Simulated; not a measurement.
# LaGaNiB (element-swapped structure): how the settings move a single-point run

Aim: see which settings change the result for LaGaNiB (element-swapped structure), by how much, and at what cost.

Computed with an electronic-structure code (reference: DFT r2SCAN, plane waves, PAW, scalar-relativistic, no spin polarisation, unless a step's input says otherwise).

## (1) Starting point

Symmetry: P4/nmm, No. 129, tetragonal system. Conventional cell: a = 3.957 Å, b = 3.957 Å, c = 8.104 Å, α = 90.00°, β = 90.00°, γ = 90.00°. B (site symmetry 4mm) has 4 Ni at 2.04 Å and 1 Ga at 2.11 Å as nearest neighbours. La (site symmetry 4mm) is surrounded by 5 Ga at 2.80 to 2.84 Å and 1 B at 3.16 Å. Ga (site symmetry 4mm) is surrounded by 1 B at 2.11 Å. Around Ni (site symmetry -4m2) lie 4 B at 2.04 Å.

Structure file:

```
B La Ga Ni
1.0
     3.95662    0.00000    0.00000
     0.00000    3.95662    0.00000
     0.00000    0.00000    8.10417
B La Ga Ni
2 2 2 2
Direct
  0.75000 0.75000 0.44000
  0.25000 0.25000 0.56000
  0.25000 0.25000 0.17000
  0.75000 0.75000 0.83000
  0.75000 0.75000 0.18000
  0.25000 0.25000 0.82000
  0.75000 0.25000 0.50000
  0.25000 0.75000 0.50000
```

## (2) Reference

input.yaml reads:

```yaml
crystal:
  lattice:
    - [3.956616, 0.0, 0.0]
    - [0.0, 3.956616, 0.0]
    - [0.0, 0.0, 8.104169]
  atoms:
    - { symbol: B, position: [0.75, 0.75, 0.44] }
    - { symbol: B, position: [0.25, 0.25, 0.56] }
    - { symbol: La, position: [0.25, 0.25, 0.17] }
    - { symbol: La, position: [0.75, 0.75, 0.83] }
    - { symbol: Ga, position: [0.75, 0.75, 0.18] }
    - { symbol: Ga, position: [0.25, 0.25, 0.82] }
    - { symbol: Ni, position: [0.75, 0.25, 0.5] }
    - { symbol: Ni, position: [0.25, 0.75, 0.5] }
  symmetry: { tolerance: 0.0003 }
kpoints:
  mp_grid: { grid: [5, 5, 3], shift: [0, 0, 0] }
magnetization:
  spin_polarized: false
scf:
  occupations: { method: tetrahedron }
hamiltonian:
  pseudopotentials: { kind: paw }
  xc: r2scan
basis:
  ecutwfc: 500
output:
  forces: true
  stress: true
  eigenvalues: true
```

Started as:

```
$ dft run input.yaml --threads 1 --pin off --max-ram 2560MiB --backend cpu --events-out ev --progress --plain --runs-dir out
```

Standard output, shortened:

```text
Warning: output.forces, output.stress, relax.cell or npt_langevin: where a Kohn–Sham band that disperses or a degenerate level is filled in part under the method tetrahedron, the forces or the stress that this run publishes need not agree with its energy (scf.occupations.method in the [...]
Warning: RAYON_NUM_THREADS=1 ignored (pool sized by the plan → 1); use --threads N
band count auto-derived: 55 (N_el = 90.0; filled up to band 45; 54 by the electrons, moments and atoms)
[...]
Pseudopotentials: kind: paw
Pseudopotential: B, paw, valence charge 3, recommended cutoff 500 eV (meta_gga), B.paw
Pseudopotential: La, paw, valence charge 11, recommended cutoff 500 eV (meta_gga), La.paw
Pseudopotential: Ga, paw, valence charge 13, recommended cutoff 500 eV (meta_gga), Ga.paw
[...]
Free energy (F): -32113.330455 eV
[...]
E sigma→0 (E₀):  -32113.330455 eV
Entropy (-TS):   -0.009045 eV (-1.131 meV/atom)
Fermi energy:    13.367987 eV
[...]
--- Forces (eV/Å), atoms counted from 1 ---
  atom   1  B      0.00000000     0.00000000     0.04973791
  atom   2  B      0.00000000     0.00000000    -0.04973791
  atom   3  La     0.00000000     0.00000000     2.07230472
  atom   4  La     0.00000000     0.00000000    -2.07230472
  atom   5  Ga     0.00000000     0.00000000     0.75050432
  atom   6  Ga     0.00000000     0.00000000    -0.75050432
  atom   7  Ni     0.00000000     0.00000000     0.00000000
  atom   8  Ni     0.00000000     0.00000000     0.00000000
[...]
--- Stress (GPa, compression-positive) ---
       15.916151       0.000000       0.000000
        0.000000      15.916151       0.000000
        0.000000       0.000000       8.776344
  P = ⅓ Tr σ = 13.5362 GPa (135.362 kbar)
--- Band table (eV; the first three rows and the last of 12) ---
[...]
```

Wall time 10 s (1 thread of Intel Xeon Platinum 8559C (Emerald Rapids), shared host); peak memory 0.76 GiB.

[end of part 1 of 3]
